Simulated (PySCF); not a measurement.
# [Lu(C6H6)2]3+: forces at shaken geometries

Aim: move all atoms of relaxed [Lu(C6H6)2]3+ at random and read energies and forces. The species was built from a template and needn't be a known compound.

The runs use PySCF 2.14.0; PBE, Lu lcecp-1-SVP with ECP60, C def2-SVP, H def2-SVP; scalar-relativistic core potentials, no spin–orbit coupling.

1 further run of the same task is left out (for a known fault of the program). Runs told in other sessions of the task aren't counted.

## (1) The starting structure

25 atoms, charge 3, spin multiplicity 1.

Bond lengths: Lu1–C2 2.702 Å, Lu1–C3 2.701 Å, Lu1–C4 2.706 Å, Lu1–C5 2.708 Å, Lu1–C6 2.708 Å, Lu1–C7 2.704 Å, Lu1–C14 2.698 Å, Lu1–C15 2.705 Å, Lu1–C16 2.710 Å, Lu1–C17 2.710 Å, Lu1–C18 2.704 Å, Lu1–C19 2.699 Å, C2–C3 1.423 Å, C2–C7 1.422 Å, C2–H8 1.105 Å, C3–C4 1.422 Å, C3–H9 1.105 Å, C4–C5 1.423 Å and more. Angles: C2–Lu1–C3 30.5°, C2–Lu1–C4 54.2°, C2–Lu1–C5 63.5°, C2–Lu1–C6 54.2°, C2–Lu1–C7 30.5°, C2–Lu1–C14 87.5°, C2–Lu1–C15 112.5°, C2–Lu1–C16 141.5°, C2–Lu1–C17 139.3°, C2–Lu1–C18 109.5°, C2–Lu1–C19 86.1°, C3–Lu1–C4 30.5°, C3–Lu1–C5 54.2°, C3–Lu1–C6 63.5°, C3–Lu1–C7 54.3°, C3–Lu1–C14 105.7°, C3–Lu1–C15 135.7°, C3–Lu1–C16 152.9° and more.

Geometry (Å):

```xyz
25
C12H12Lu
Lu   -0.4903   -0.2162    0.0001
C     1.4404    0.3825    1.7937
C     0.4613    1.4052    1.9395
C    -0.8583    1.0715    2.3510
C    -1.2017   -0.2846    2.6122
C    -0.2229   -1.3066    2.4648
C     1.0975   -0.9731    2.0533
H     2.4796    0.6468    1.5283
H     0.7381    2.4636    1.7832
H    -1.6078    1.8702    2.5057
H    -2.2167   -0.5384    2.9717
H    -0.4783   -2.3553    2.7075
H     1.8679   -1.7628    1.9818
C     1.4480   -0.3268   -1.8741
C     0.5036   -1.3155   -2.2632
C    -0.8291   -0.9379   -2.5900
C    -1.2155    0.4297   -2.5299
C    -0.2699    1.4197   -2.1419
C     1.0612    1.0420   -1.8151
H     2.4945   -0.6160   -1.6690
H     0.8142   -2.3733   -2.3512
H    -1.5523   -1.7023   -2.9317
H    -2.2395    0.7283   -2.8237
H    -0.5596    2.4868   -2.1374
H     1.8077    1.8172   -1.5658
```

Formal oxidation states: Lu +3. Each metal's 14 4f electrons lie in its core potential, so multiplicities, spins and levels count the valence alone. An earlier session relaxed this geometry at PBE, Lu lcecp-1-SVP with ECP60, C def2-SVP, H def2-SVP (singlet, point group C1).

Its energy there is -502.490971 Eh.

## (2) Atoms moved at random, σ = 0.1 Å

run.py (the lines that set the calculation)

```python
mol = gto.M(atom='''
Lu    -0.57224    -0.30560     0.07602
C      1.46028     0.43025     1.69510
C      0.33546     1.34258     1.94841
C     -0.85716     0.96730     2.48107
C     -1.29010    -0.26613     2.67602
C     -0.01330    -1.16465     2.51167
C      0.95214    -0.91789     2.17839
H      2.49927     0.53273     1.53863
H      0.63169     2.24309     1.73509
H     -1.73183     2.07192     2.55247
H     -2.42774    -0.61070     3.03797
H     -0.44729    -2.29636     2.75435
H      1.94387    -1.82563     1.86871
C      1.64852    -0.32424    -1.93292
C      0.70240    -1.44740    -2.29848
C     -0.86130    -0.87247    -2.62105
C     -1.23108     0.58515    -2.57319
C     -0.21357     1.30869    -2.08300
C      1.02199     0.99687    -1.83905
H      2.39818    -0.46663    -1.56420
H      0.95889    -2.47923    -2.52380
H     -1.40591    -1.56957    -3.12412
H     -2.30520     0.81644    -2.85309
H     -0.53140     2.60984    -2.09549
H      1.80767     1.69648    -1.54549''',
    basis={'Lu': 'lcecp-1-SVP', 'C': 'def2-SVP', 'H': 'def2-SVP'},
    ecp={'Lu': 'lcecp-1-SVP'},
    charge=3, spin=0)
mf = dft.RKS(mol, xc='PBE')
mf.grids.atom_grid = (50, 194)  # f atoms: unpruned, at least (60, 302)
mf = mf.density_fit()  # fitting sets: Lu AutoAux, C def2-universal-JKFIT, H def2-universal-JKFIT
mf.conv_tol = 1e-08; mf.max_cycle = 55
mf.kernel(dm0)  # dm0: the density of the relaxed state
```

On the command line:

```bash
$ OMP_NUM_THREADS=8 python run.py
```

## (3) Atoms moved at random, σ = 0.15 Å

run.py (the lines that set the calculation)

```python
mol = gto.M(atom='''
Lu    -0.59956    -0.33402     0.28364
C      1.49310     0.63754     1.79997
C      0.32740     1.50355     1.90540
C     -0.72331     0.98957     2.38363
C     -0.92247    -0.46660     2.79736
C     -0.30224    -1.36681     2.43567
C      0.83644    -0.94206     2.25172
H      2.32983     0.57898     1.70368
H      0.71954     2.75904     1.85504
H     -1.65315     1.88146     2.29902
H     -2.12578    -0.66035     3.01170
H     -0.42699    -2.43364     3.02020
H      1.97726    -1.73686     1.83137
C      1.52557    -0.35749    -2.22599
C      0.34921    -1.31816    -2.22284
C     -0.85697    -1.04953    -2.52750
C     -1.22861     0.47015    -2.53060
C     -0.15006     1.47393    -2.10761
C      0.99987     1.05257    -2.28979
H      2.48109    -0.53740    -1.83004
H      0.93899    -2.42049    -2.28340
H     -1.61211    -1.56070    -2.95779
H     -2.37553     0.54390    -2.80492
H     -0.46311     2.64278    -1.96131
H      1.93381     1.70548    -1.83664''',
    basis={'Lu': 'lcecp-1-SVP', 'C': 'def2-SVP', 'H': 'def2-SVP'},
    ecp={'Lu': 'lcecp-1-SVP'},
    charge=3, spin=0)
mf = dft.RKS(mol, xc='PBE')
mf.grids.atom_grid = (50, 194)  # f atoms: unpruned, at least (60, 302)
mf = mf.density_fit()  # fitting sets: Lu AutoAux, C def2-universal-JKFIT, H def2-universal-JKFIT
mf.conv_tol = 1e-08; mf.max_cycle = 55
mf.kernel(dm0)  # dm0: the density of the relaxed state
```

## (4) Atoms moved at random, σ = 0.03 Å

run.py (the lines that set the calculation)

```python
mol = gto.M(atom='''
Lu    -0.50758    -0.23965    -0.05020
C      1.43874     0.39852     1.81344
C      0.48734     1.42981     1.95499
C     -0.87692     1.13984     2.38423
C     -1.20434    -0.28493     2.61882
C     -0.18684    -1.31764     2.43242
C      1.08198    -0.99679     2.10535
H      2.54365     0.63832     1.53247
H      0.74568     2.45723     1.80591
H     -1.62898     1.88898     2.49107
H     -2.19860    -0.54794     2.93899
H     -0.48076    -2.37297     2.72350
H      1.84120    -1.79389     1.95236
C      1.41585    -0.35947    -1.91578
C      0.48758    -1.27591    -2.30201
C     -0.83775    -0.97354    -2.56739
C     -1.24334     0.41728    -2.53617
C     -0.29320     1.46693    -2.17547
C      1.10270     1.04692    -1.80275
H      2.52702    -0.62713    -1.69309
H      0.81558    -2.36315    -2.35827
H     -1.56842    -1.68415    -2.88425
H     -2.24040     0.73563    -2.79991
H     -0.58953     2.49274    -2.14011
H      1.84157     1.77984    -1.52813''',
    basis={'Lu': 'lcecp-1-SVP', 'C': 'def2-SVP', 'H': 'def2-SVP'},
    ecp={'Lu': 'lcecp-1-SVP'},
    charge=3, spin=0)
mf = dft.RKS(mol, xc='PBE')
mf.grids.atom_grid = (50, 194)  # f atoms: unpruned, at least (60, 302)
mf = mf.density_fit()  # fitting sets: Lu AutoAux, C def2-universal-JKFIT, H def2-universal-JKFIT
mf.conv_tol = 1e-08; mf.max_cycle = 55
mf.kernel(dm0)  # dm0: the density of the relaxed state
```

Q: Predict the outcome of this session. Wanted: for each run, σ; energy rise; harmonic estimate −½ F·u; largest force component.

As calculated:

| σ (Å) | energy rise (eV) | harmonic estimate −½ F·u (eV) | largest force component (eV/Å) |
| --- | --- | --- | --- |
| 0.1 | 14.800 | 16.458 | 42.23 |
| 0.15 | 17.845 | 16.841 | 23.93 |
| 0.03 | 0.968 | 0.961 | 3.91 |

Every displacement raises the energy. For a harmonic well the rise equals −½ F·u; the two differ by at most 11 % here (a move with σ = 0.1 Å), from anharmonicity, the grid and the small forces left at the relaxed point. The largest moves cost over 1 eV, far outside the harmonic range, so agreement there can come from errors that cancel between squeezed and stretched bonds. These are double-zeta-type bases without diffuse functions. Spin–orbit coupling is left out. The core potential fixes the 4f count, so no charge can pass from the ligands into that shell.

Cost: 4 timed runs behind this (inputs of 25 atoms) needed 21 s to 7.4 min of wall time each, on 8 threads of Arm Neoverse V2. The hosts were shared, so the times are rough.
